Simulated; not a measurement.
# PdBr3 (element-swapped structure): how the settings move a single-point run, part 2 of 2

Aim: see which settings change the result for PdBr3 (element-swapped structure), by how much, and at what cost.

Reference level DFT r2SCAN, plane waves, PAW, scalar-relativistic, no spin polarisation.

## Step 4: Variant: occupations.method cold, occupations.width 0.3, dispersion d4

The input, input.yaml:

```yaml
crystal:
  lattice:
    - [6.06183841, 0.0, 0.0]
    - [0.0, 6.06183841, 0.0]
    - [0.0, 0.0, 6.06183841]
  atoms:
    - { symbol: Br, position: [0.25, 0.0, 0.5] }
    - { symbol: Br, position: [0.5, 0.75, 0.0] }
    - { symbol: Br, position: [0.75, 0.0, 0.5] }
    - { symbol: Br, position: [0.5, 0.25, 0.0] }
    - { symbol: Br, position: [0.0, 0.5, 0.75] }
    - { symbol: Br, position: [0.0, 0.5, 0.25] }
    - { symbol: Pd, position: [0.0, 0.0, 0.0] }
    - { symbol: Pd, position: [0.5, 0.5, 0.5] }
  symmetry: { tolerance: 0.0003 }
kpoints:
  mp_grid: { grid: [3, 3, 3], shift: [0, 0, 0] }
magnetization:
  spin_polarized: false
scf:
  occupations: { method: cold, width: 0.3 }
hamiltonian:
  pseudopotentials: { kind: paw }
  xc: r2scan
  dispersion: d4
basis:
  ecutwfc: 500
output:
  forces: true
  stress: true
  eigenvalues: true
  write_density: true
  write_potential: true
  elf: true
  volumetric_format: npy
```

Launch:

```bash
dft run input.yaml --threads 1 --pin off --max-ram 2560MiB --backend cpu --events-out ev --progress --plain --runs-dir out
```

The program printed:

```text
Warning: RAYON_NUM_THREADS=1 ignored (pool sized by the plan → 1); use --threads N
[... 10 set-up lines as earlier in the session ...]
Crystal: 8 atoms, lattice volume = 222.748 Å³
Basis set: ecut = 500 eV, 5695 PW (Γ), exchange–correlation on 180×180×180 points (64 copies of the dense FFT grid, shifted against one another)
Bands: 47, of which v1, the nominal top of the filled ones, is band 39 counted from 1 (38 counted from 0)
[... 2 set-up lines as earlier in the session ...]
k-points: 4 of 27
[... 10 set-up lines as earlier in the session ...]
SCF iter   1: F=—  HF=-30724.917087 eV  |F-HF|=—  |Δ(HF+E_count)|=         —  Δρ=1.65e-2  dr2=1.42e0  dr2_τ=8.98e-2  ethr=1.77e-3  ⟨swp⟩=10.0  Hψ=831  notcnv=0
preconditioner: auto → Kerker (q_TF=auto, 2.291 Å⁻¹)  [metal: Δε(μ)=0.003 eV  Ē_g=8.707 eV  σ=0.300 eV  W_gap=0.01  n_scr=32 (ndim 8)  ℏωp=19.6 eV  f_vac=0.000  D(μ)=27.61/eV (n_scr^D=388)]
SCF iter   2: F=—  HF=-30725.060648 eV  |F-HF|=—  |Δ(HF+E_count)|=   1.44e-1  S|Δr|=    0.00e0  Δρ=2.81e-2  dr2=3.17e0  dr2_τ=2.37e-1  ethr=1.77e-3  ⟨swp⟩=1.2  Hψ=236  notcnv=0  recentre
SCF iter   3: F=—  HF=-30724.850918 eV  |F-HF|=—  |Δ(HF+E_count)|=   2.10e-1  S|Δr|=    0.00e0  Δρ=3.62e-3  dr2=3.92e-2  dr2_τ=1.54e-3  ethr=1.77e-3  ⟨swp⟩=1.0  Hψ=184  notcnv=0
SCF iter   4: F=—  HF=-30724.853193 eV  |F-HF|=—  |Δ(HF+E_count)|=   2.28e-3  S|Δr|=    0.00e0  Δρ=3.32e-3  dr2=4.65e-2  dr2_τ=2.54e-3  ethr=5.02e-5  ⟨swp⟩=2.8  Hψ=406  notcnv=0
SCF iter   5: F=—  HF=-30724.850555 eV  |F-HF|=—  |Δ(HF+E_count)|=   2.64e-3  S|Δr|=    0.00e0  Δρ=9.15e-4  dr2=2.39e-3  dr2_τ=1.37e-4  ethr=5.02e-5  ⟨swp⟩=1.0  Hψ=184  notcnv=0
SCF iter   6: F=—  HF=-30724.850545 eV  |F-HF|=—  |Δ(HF+E_count)|=   9.56e-6  S|Δr|=    0.00e0  Δρ=1.57e-4  dr2=9.37e-5  dr2_τ=2.44e-6  ethr=3.06e-6  ⟨swp⟩=1.2  Hψ=216  notcnv=0
SCF iter   7: F=—  HF=-30724.850471 eV  |F-HF|=—  |Δ(HF+E_count)|=   7.38e-5  S|Δr|=    0.00e0  Δρ=1.05e-4  dr2=4.95e-5  dr2_τ=1.84e-6  ethr=1.20e-7  ⟨swp⟩=1.8  Hψ=281  notcnv=0
SCF iter   8: F=—  HF=-30724.850469 eV  |F-HF|=—  |Δ(HF+E_count)|=   2.04e-6  S|Δr|=    0.00e0  Δρ=3.87e-5  dr2=6.05e-6  dr2_τ=3.17e-8  ethr=6.34e-8  ⟨swp⟩=1.0  Hψ=184  notcnv=0
SCF iter   9: F=-30724.850469 eV  HF=-30724.850469 eV  |F-HF|=6.79e-8  |Δ(HF+E_count)|=   3.75e-7  S|Δr|=    0.00e0  Δρ=4.64e-6  dr2=9.29e-8  dr2_τ=1.26e-9  ethr=1.28e-10  ⟨swp⟩=15.2  Hψ=1505  notcnv=0
WARN: dispersion: an atom stands within reach of a switch of its C6 between two reference coordination numbers of its element: through that C6 alone, e_disp changes by 0.025 eV or more while the distances to its neighbours run over a stretch of 0.05 Å that contains this geometry (sites counted from 0 in the run's list of atoms or, in a supercell that it derives, in that cell's: here a list of 8) — site 6 (Pd): coordination number 0.652 (about 0.42 to 0.88 with every neighbour 0.05 Å farther or nearer), switch near 0.914 between the references 0.000 (weight 1.00) and 1.828 (weight 0.00), e_disp changing by some 0.05 eV; site 7 (Pd): coordination number 0.652 (about 0.42 to 0.88 with every neighbour 0.05 Å farther or nearer), switch near 0.914 between the references 0.000 (weight 1.00) and 1.828 (weight 0.00), e_disp changing by some 0.05 eV; some 0.09 eV in sum. This is how the published method behaves, and the energy and the forces stay consistent. Where you compare this geometry's total energy with another's, compare their components.e_disp too, and, where the geometries are yours to choose, keep both on one side of the switch, which a site's coordination number tells: a relaxation that ends in reach of it can search the other side under relax.adjacent_minimum: search, except where no move that the cell, the constraints and the symmetry allow carries the atom there
SCF 1 converged in 9 iterations: F = -30724.850469 eV  dr2 = 9.29e-8
SCF converged after 9 iterations
Stability not checked: this state was not tested for a lower state beside it, because cold or Methfessel-Paxton smearing, or corrected tetrahedra, fill the levels in a way that the test cannot read (fill_not_monotonic; see scf.lower_state_search)
Free energy (F): -30724.850469 eV
Harris-Foulkes:  -30724.850469 eV  (|F-HF|=6.79e-8)
Internal energy: -30724.776762 eV  (E = F + TS)
E sigma→0 (E₀):  -30724.825900 eV
Entropy (-TS):   -0.073707 eV (-9.213 meV/atom)
Fermi energy:    4.134575 eV
--- Per-component energies (eV) ---
  E_band       = -864.236980
  E_kinetic    = 1812.070276
  E_local      = -7452.378211  (includes V_loc(G=0)·N_el)
  E_nonlocal   = 864.211827
  E_hartree    = 2866.668986
  E_xc         = -1802.889072
  E_vxc        = -1120.872224  (∫ρ·V_xc dr)
  E_paw        = -21171.978748  (= ΣΔE_a)
  E_vpaw       = -767.739480  (= ΣTr[D̂ρ^β])
  E_aug_tail   = 0.000213  (compensation charges beyond the density's cutoff)
  E_vtau       = 67.149521  (kinetic-family band-sum trace: ∫τ·v_τ [+ j·A + Jᵃ·Aᵃ] dr)
  E_ewald      = -5837.523172
  E_disp       = -1.105525  (pairwise vdW)
  E_core_change = -1.853335  (= ΣΔE_core)
  E_smearing   = -0.073707  (= −TS)
  E_closure    = -0.000000  (closes the sum)
  Σ components = -30724.850469   (vs F -30724.850469, Δ=0.00e0)
--- Forces (eV/Å), atoms counted from 1 ---
  atom   1  Br    -0.00000000    -0.00000000     0.00000000
  atom   2  Br     0.00000000    -0.00000000     0.00000000
  atom   3  Br    -0.00000000     0.00000000     0.00000000
  atom   4  Br    -0.00000000     0.00000000     0.00000000
  atom   5  Br     0.00000000     0.00000000    -0.00000000
  atom   6  Br     0.00000000     0.00000000     0.00000000
  atom   7  Pd     0.00000000     0.00000000     0.00000000
  atom   8  Pd     0.00000000    -0.00000000     0.00000000
  max |Σ_I F_I| component: 3.47e-17 eV/Å
--- Stress (GPa, compression-positive) ---
       -5.647079       0.000000      -0.000000
       -0.000000      -5.647079       0.000000
       -0.000000       0.000000      -5.647079
  P = ⅓ Tr σ = -5.6471 GPa (-56.471 kbar)
--- Band table (eV) ---
  k-point 0: bands = ["-80.8910", "-80.8910", "-45.8370", "-45.8370", "-45.8370", "-45.8369", "-45.8369", "-45.8369", "-11.0547", "-10.4227", "-10.4227", "-9.5283", "-9.5283", "-9.5283", "-0.0852", "-0.0852", "0.3872", "0.9285", "0.9285", "0.9285", "2.0293", "2.0293", "2.0293", "2.7628", "2.7628", "2.7628", "2.9580", "2.9580", "2.9580", "3.3780", "3.3780", "3.5676", "3.5676", "4.0958", "4.0958", "4.0958", "4.1392", "4.1392", "4.1392", "5.3978", "5.3978", "5.3978", "6.6803", "7.4494", "11.4905", "11.4905", "11.4905"]
  k-point 1: bands = ["-80.8910", "-80.8910", "-45.8369", "-45.8369", "-45.8369", "-45.8369", "-45.8369", "-45.8369", "-10.8875", "-10.5700", "-10.2496", "-9.8108", "-9.5282", "-9.5282", "-0.0446", "-0.0287", "0.8310", "0.8310", "1.1411", "1.4476", "2.0942", "2.2030", "2.2047", "2.2047", "2.5714", "2.8443", "2.8443", "3.1333", "3.1333", "3.2343", "3.4285", "3.6132", "3.6222", "3.7191", "3.7191", "4.0165", "4.0321", "4.0321", "4.0921", "4.1088", "5.4177", "5.4177", "7.4726", "7.5804", "10.8716", "12.1178", "12.1178"]
  k-point 2: bands = ["-80.8910", "-80.8910", "-45.8370", "-45.8369", "-45.8369", "-45.8369", "-45.8369", "-45.8369", "-10.7415", "-10.4935", "-10.2553", "-9.8850", "-9.7631", "-9.5281", "-0.0323", "0.7390", "0.8833", "0.9469", "1.3272", "1.4638", "1.8089", "1.8482", "2.1171", "2.4106", "2.7432", "2.9075", "2.9510", "2.9598", "3.1594", "3.2340", "3.3481", "3.5018", "3.6062", "3.7574", "3.7867", "3.8540", "3.9491", "4.0206", "4.0317", "4.0932", "4.1507", "5.4429", "7.8546", "8.0533", "11.1298", "11.5975", "11.8231"]
  k-point 3: bands = ["-80.8910", "-80.8910", "-45.8370", "-45.8370", "-45.8369", "-45.8369", "-45.8369", "-45.8369", "-10.5698", "-10.3340", "-10.3340", "-9.8655", "-9.8655", "-9.7908", "0.6367", "0.9013", "0.9013", "0.9247", "1.3205", "1.5585", "1.5585", "2.2641", "2.3252", "2.3252", "2.6333", "2.6333", "2.6716", "3.1533", "3.1533", "3.3872", "3.4138", "3.4138", "3.5094", "3.5094", "3.7398", "3.8673", "4.0071", "4.0071", "4.0698", "4.0698", "4.1367", "4.1367", "8.2561", "8.4625", "11.8232", "11.8232", "11.9779"]
```

Run time: 8.7 s. Hardware: 1 thread of Arm Neoverse V2, shared host; peak memory 0.78 GiB.

The energy moves by -148.0 meV/atom, nearly all of it the dispersion term itself (-138.2 meV/atom); that offset belongs to the model and is no gain or loss of stability; the pressure goes from -4.9 to -5.6 GPa.

## Step 5: Variant: n_extra_bands 32

The input, input.yaml:

```yaml
crystal:
  lattice:
    - [6.06183841, 0.0, 0.0]
    - [0.0, 6.06183841, 0.0]
    - [0.0, 0.0, 6.06183841]
  atoms:
    - { symbol: Br, position: [0.25, 0.0, 0.5] }
    - { symbol: Br, position: [0.5, 0.75, 0.0] }
    - { symbol: Br, position: [0.75, 0.0, 0.5] }
    - { symbol: Br, position: [0.5, 0.25, 0.0] }
    - { symbol: Br, position: [0.0, 0.5, 0.75] }
    - { symbol: Br, position: [0.0, 0.5, 0.25] }
    - { symbol: Pd, position: [0.0, 0.0, 0.0] }
    - { symbol: Pd, position: [0.5, 0.5, 0.5] }
  symmetry: { tolerance: 0.0003 }
kpoints:
  mp_grid: { grid: [3, 3, 3], shift: [0, 0, 0] }
magnetization:
  spin_polarized: false
scf:
  occupations: { method: gaussian, width: 0.0192 }
  n_extra_bands: 32
hamiltonian:
  pseudopotentials: { kind: paw }
  xc: r2scan
basis:
  ecutwfc: 500
output:
  forces: true
  stress: true
  eigenvalues: true
```

Launch:

```bash
dft run input.yaml --threads 1 --pin off --max-ram 2560MiB --backend cpu --events-out ev --progress --plain --runs-dir out
```

The program printed:

```text
Warning: RAYON_NUM_THREADS=1 ignored (pool sized by the plan → 1); use --threads N
scf.n_extra_bands = 32 over 39 filled bands (N_el = 78.0): the run solves 71 bands
[... 10 set-up lines as earlier in the session ...]
Crystal: 8 atoms, lattice volume = 222.748 Å³
Basis set: ecut = 500 eV, 5695 PW (Γ), exchange–correlation on 180×180×180 points (64 copies of the dense FFT grid, shifted against one another)
Bands: 71, of which v1, the nominal top of the filled ones, is band 39 counted from 1 (38 counted from 0)
[... 2 set-up lines as earlier in the session ...]
k-points: 4 of 27
[... 10 set-up lines as earlier in the session ...]
SCF iter   1: F=—  HF=-30723.714156 eV  |F-HF|=—  |Δ(HF+E_count)|=         —  Δρ=1.86e-2  dr2=1.69e0  dr2_τ=9.78e-2  ethr=1.77e-3  ⟨swp⟩=6.0  Hψ=1270  notcnv=0  defer=66
preconditioner: auto → Resta (q_TF=auto, 2.291 Å⁻¹)  ε∞=2.9  [insulator: Δε(μ)=0.044 eV  Ē_g=14.175 eV  σ=0.019 eV  W_gap=0.72  n_scr=32 (ndim 8)  ℏωp=19.6 eV  f_vac=0.000  D(μ)=59.62/eV (n_scr^D=1308)  ε∞_Penn≈2.9]
SCF iter   2: F=—  HF=-30724.761514 eV  |F-HF|=—  |Δ(HF+E_count)|=    1.05e0  Δρ=5.20e-2  dr2=1.15e1  dr2_τ=5.96e-1  ethr=1.77e-3  ⟨swp⟩=3.0  Hψ=436  notcnv=0  defer=96  recentre
preconditioner: auto → Kerker (q_TF=auto, 2.291 Å⁻¹)  [metal: Δε(μ)=0.020 eV  Ē_g=14.296 eV  σ=0.019 eV  W_gap=0.50  n_scr=32 (ndim 8)  ℏωp=19.6 eV  f_vac=0.000  D(μ)=32.15/eV (n_scr^D=484)]
SCF iter   3: F=—  HF=-30723.645121 eV  |F-HF|=—  |Δ(HF+E_count)|=    1.12e0  Δρ=1.01e-2  dr2=1.34e-1  dr2_τ=1.04e-2  ethr=1.77e-3  ⟨swp⟩=3.0  Hψ=327  notcnv=0  defer=100
SCF iter   4: F=—  HF=-30723.652961 eV  |F-HF|=—  |Δ(HF+E_count)|=   7.84e-3  Δρ=6.49e-3  dr2=1.31e-1  dr2_τ=5.06e-3  ethr=1.72e-4  ⟨swp⟩=1.5  Hψ=254  notcnv=0  defer=102
SCF iter   5: F=—  HF=-30723.646472 eV  |F-HF|=—  |Δ(HF+E_count)|=   6.49e-3  Δρ=1.26e-3  dr2=5.48e-3  dr2_τ=7.48e-4  ethr=1.69e-4  ⟨swp⟩=1.0  Hψ=182  notcnv=0  defer=102
SCF iter   6: F=—  HF=-30723.646655 eV  |F-HF|=—  |Δ(HF+E_count)|=   1.83e-4  Δρ=2.25e-3  dr2=9.45e-3  dr2_τ=2.82e-4  ethr=7.02e-6  ⟨swp⟩=1.0  Hψ=182  notcnv=0  defer=102
SCF iter   7: F=—  HF=-30723.647898 eV  |F-HF|=—  |Δ(HF+E_count)|=   1.24e-3  Δρ=2.88e-3  dr2=3.37e-2  dr2_τ=8.31e-4  ethr=7.02e-6  ⟨swp⟩=1.0  Hψ=182  notcnv=0  defer=102  recentre
SCF iter   8: F=—  HF=-30723.646207 eV  |F-HF|=—  |Δ(HF+E_count)|=   1.69e-3  Δρ=3.32e-4  dr2=1.45e-4  dr2_τ=6.37e-6  ethr=7.02e-6  ⟨swp⟩=1.0  Hψ=182  notcnv=0  defer=102
SCF iter   9: F=—  HF=-30723.646197 eV  |F-HF|=—  |Δ(HF+E_count)|=   9.84e-6  Δρ=1.97e-4  dr2=8.07e-5  dr2_τ=4.93e-6  ethr=1.86e-7  ⟨swp⟩=2.8  Hψ=293  notcnv=0  defer=102
SCF iter  10: F=—  HF=-30723.646122 eV  |F-HF|=—  |Δ(HF+E_count)|=   7.48e-5  Δρ=5.87e-5  dr2=8.30e-6  dr2_τ=1.91e-7  ethr=1.03e-7  ⟨swp⟩=1.0  Hψ=182  notcnv=0  defer=102
SCF iter  11: F=—  HF=-30723.646122 eV  |F-HF|=—  |Δ(HF+E_count)|=   2.72e-7  Δρ=6.58e-6  dr2=1.58e-7  dr2_τ=1.70e-8  ethr=1.06e-8  ⟨swp⟩=1.0  Hψ=182  notcnv=0  defer=102
SCF iter  12: F=-30723.646122 eV  HF=-30723.646122 eV  |F-HF|=4.23e-8  |Δ(HF+E_count)|=   1.23e-8  Δρ=3.78e-6  dr2=4.83e-8  dr2_τ=1.04e-9  ethr=1.28e-10  ⟨swp⟩=19.5  Hψ=1853  notcnv=0
SCF 1 converged in 12 iterations: F = -30723.646122 eV  dr2 = 4.83e-8
SCF converged after 12 iterations
Free energy (F): -30723.646122 eV
Harris-Foulkes:  -30723.646122 eV  (|F-HF|=4.23e-8)
Internal energy: -30723.637900 eV  (E = F + TS)
E sigma→0 (E₀):  -30723.642011 eV
Entropy (-TS):   -0.008221 eV (-1.028 meV/atom)
Fermi energy:    4.092461 eV
--- Per-component energies (eV) ---
  E_band       = -863.380358
  E_kinetic    = 1812.248799
  E_local      = -7453.312909  (includes V_loc(G=0)·N_el)
  E_nonlocal   = 864.271649
  E_hartree    = 2867.531925
  E_xc         = -1802.934209
  E_vxc        = -1120.901786  (∫ρ·V_xc dr)
  E_paw        = -21172.066862  (= ΣΔE_a)
  E_vpaw       = -767.859944  (= ΣTr[D̂ρ^β])
  E_aug_tail   = 0.000213  (compensation charges beyond the density's cutoff)
  E_vtau       = 67.129233  (kinetic-family band-sum trace: ∫τ·v_τ [+ j·A + Jᵃ·Aᵃ] dr)
  E_ewald      = -5837.523172
  E_core_change = -1.853335  (= ΣΔE_core)
  E_smearing   = -0.008221  (= −TS)
  E_closure    = -0.000000  (closes the sum)
  Σ components = -30723.646122   (vs F -30723.646122, Δ=0.00e0)
--- Forces (eV/Å), atoms counted from 1 ---
  atom   1  Br     0.00000000    -0.00000000     0.00000000
  atom   2  Br     0.00000000    -0.00000000     0.00000000
  atom   3  Br    -0.00000000     0.00000000     0.00000000
  atom   4  Br    -0.00000000     0.00000000     0.00000000
  atom   5  Br    -0.00000000     0.00000000     0.00000000
  atom   6  Br     0.00000000     0.00000000     0.00000000
  atom   7  Pd     0.00000000    -0.00000000     0.00000000
  atom   8  Pd     0.00000000    -0.00000000     0.00000000
  max |Σ_I F_I| component: 1.91e-17 eV/Å
--- Stress (GPa, compression-positive) ---
       -4.909407      -0.000000       0.000000
       -0.000000      -4.909407       0.000000
        0.000000       0.000000      -4.909407
  P = ⅓ Tr σ = -4.9094 GPa (-49.094 kbar)
--- Band table (eV) ---
  k-point 0: bands = ["-80.8585", "-80.8585", "-45.8058", "-45.8058", "-45.8058", "-45.8058", "-45.8058", "-45.8058", "-11.0584", "-10.4267", "-10.4267", "-9.5317", "-9.5317", "-9.5317", "-0.0916", "-0.0916", "0.3819", "0.9273", "0.9273", "0.9273", "2.0400", "2.0400", "2.0400", "2.7815", "2.7815", "2.7815", "2.9573", "2.9573", "2.9573", "3.3836", "3.3836", "3.5732", "3.5732", "4.1213", "4.1213", "4.1213", "4.1566", "4.1566", "4.1566", "5.3919", "5.3919", "5.3919", "6.6875", "7.4558", "11.4926", "11.4926", "11.4926", "11.8794", "11.8794", "11.8794", "13.5173", "14.7491", "14.7491", "15.3916", "15.5076", "15.5076", "15.5076", "15.7853", "15.7853", "15.7853", "16.7346", "16.8886", "16.8886", "19.5768", "19.5768", "19.5768", "20.8387", "20.8387", "20.8387", "20.8666", "20.8666"]
  k-point 1: bands = ["-80.8585", "-80.8585", "-45.8058", "-45.8058", "-45.8058", "-45.8058", "-45.8058", "-45.8058", "-10.8912", "-10.5739", "-10.2535", "-9.8144", "-9.5315", "-9.5315", "-0.0507", "-0.0340", "0.8312", "0.8312", "1.1356", "1.4459", "2.0941", "2.2071", "2.2071", "2.2149", "2.5872", "2.8572", "2.8572", "3.1487", "3.1487", "3.2357", "3.4340", "3.6173", "3.6276", "3.7374", "3.7374", "4.0161", "4.0524", "4.0524", "4.1163", "4.1292", "5.4122", "5.4122", "7.4791", "7.5869", "10.8745", "12.1205", "12.1205", "12.2398", "12.3710", "12.3710", "13.8955", "14.2237", "14.4839", "14.4839", "15.1512", "15.3941", "15.4273", "15.9089", "15.9089", "16.0586", "16.6693", "16.6839", "18.2959", "18.5068", "18.5068", "18.8773", "19.4126", "19.4126", "19.9137", "20.0074", "20.0867"]
  k-point 2: bands = ["-80.8585", "-80.8585", "-45.8058", "-45.8058", "-45.8058", "-45.8058", "-45.8058", "-45.8057", "-10.7453", "-10.4973", "-10.2592", "-9.8885", "-9.7667", "-9.5314", "-0.0380", "0.7351", "0.8810", "0.9485", "1.3261", "1.4602", "1.8085", "1.8496", "2.1207", "2.4109", "2.7465", "2.9179", "2.9689", "2.9815", "3.1810", "3.2382", "3.3536", "3.5252", "3.6236", "3.7796", "3.7984", "3.8616", "3.9745", "4.0213", "4.0354", "4.0947", "4.1646", "5.4378", "7.8615", "8.0602", "11.1319", "11.6010", "11.8258", "12.5889", "12.6217", "12.9443", "13.8821", "13.8861", "14.4359", "14.6909", "15.3002", "15.4749", "15.4760", "16.0732", "16.1262", "16.3997", "16.7897", "17.2192", "17.2548", "17.6001", "17.7557", "18.0251", "18.8615", "19.1233", "19.5058", "19.6814", "19.7441"]
  k-point 3: bands = ["-80.8585", "-80.8585", "-45.8058", "-45.8058", "-45.8058", "-45.8058", "-45.8058", "-45.8058", "-10.5735", "-10.3378", "-10.3378", "-9.8691", "-9.8691", "-9.7944", "0.6358", "0.8964", "0.8964", "0.9252", "1.3164", "1.5589", "1.5589", "2.2705", "2.3263", "2.3263", "2.6358", "2.6358", "2.6741", "3.1713", "3.1713", "3.4146", "3.4426", "3.4426", "3.5154", "3.5154", "3.7682", "3.8670", "4.0140", "4.0140", "4.0746", "4.0746", "4.1416", "4.1416", "8.2633", "8.4699", "11.8259", "11.8259", "11.9808", "12.0100", "12.0100", "12.6189", "14.3245", "14.3245", "14.7699", "14.9034", "14.9034", "15.1413", "15.4807", "16.0137", "16.0137", "16.6766", "16.6766", "17.1529", "17.2349", "17.2349", "18.1341", "18.2567", "18.2567", "19.1984", "19.5991", "19.5991", "19.7355"]
```

Run time: 9.3 s. Hardware: 1 thread of Arm Neoverse V2, shared host; peak memory 0.79 GiB.

With the changed band count the energy agrees within 0.5 meV/atom. Cost: 12 SCF cycles against 13.

## Step 6: All runs together

The summary covers parts 1 to 2.

```csv
run,ending,energy change,pressure (GPa),gap (eV),force (eV/Å),cycles,time
reference,converged,0,-4.9,0.00,0.00,13,8.4 s
"1: occupations.width 0.1, hubbard.sites [{species: Pd, l: d, u_eff: 6.0}], hubbard.double_counting amf",converged,-32.2 meV/atom (σ→0) (U changed: no physical gain or loss),-4.8,0.00,0.00,16,11 s
"2: occupations.method cold, occupations.width 0.3, dispersion d4",converged,-148.0 meV/atom (σ→0) (offset of the dispersion model),-5.6,0.00,0.00,9,8.7 s
3: n_extra_bands 32,converged,0.0 meV/atom,-4.9,0.00,0.00,12,9.3 s
```

Times don't compare one to one where runs were asked for different outputs or read a saved state (see the inputs); cycles may leave out searches for a lower state.

Residual by cycle in the longest SCF loop of each run; runs are numbered as in the table. The quantity is the density residual dr2, in eV.

```csv
cycle,reference,run 1,run 2,run 3
1,1.7,9.72,1.42,1.69
2,8.02,16.6,3.17,11.5
4,0.0436,3.28,0.0465,0.131
5,0.0436,0.916,0.00239,0.00548
6,4.3e-4,0.0595,9.4e-5,0.00945
8,1.5e-4,0.115,6.0e-6,1.5e-4
9,3.9e-4,0.0896,9.3e-8,8.1e-5
11,7.2e-7,0.00186,-,1.6e-7
12,4.3e-7,7.6e-5,-,4.8e-8
13,6.5e-8,1.4e-5,-,-
15,-,1.3e-7,-,-
16,-,1.2e-9,-,-
```

«n_extra_bands 32» leaves the energy as it was. A changed U is a change of model: its shifts are not errors of convergence.

The reference has limits of its own: its mesh is coarse for a cell with so small a gap or none; the structure is made up and not relaxed.
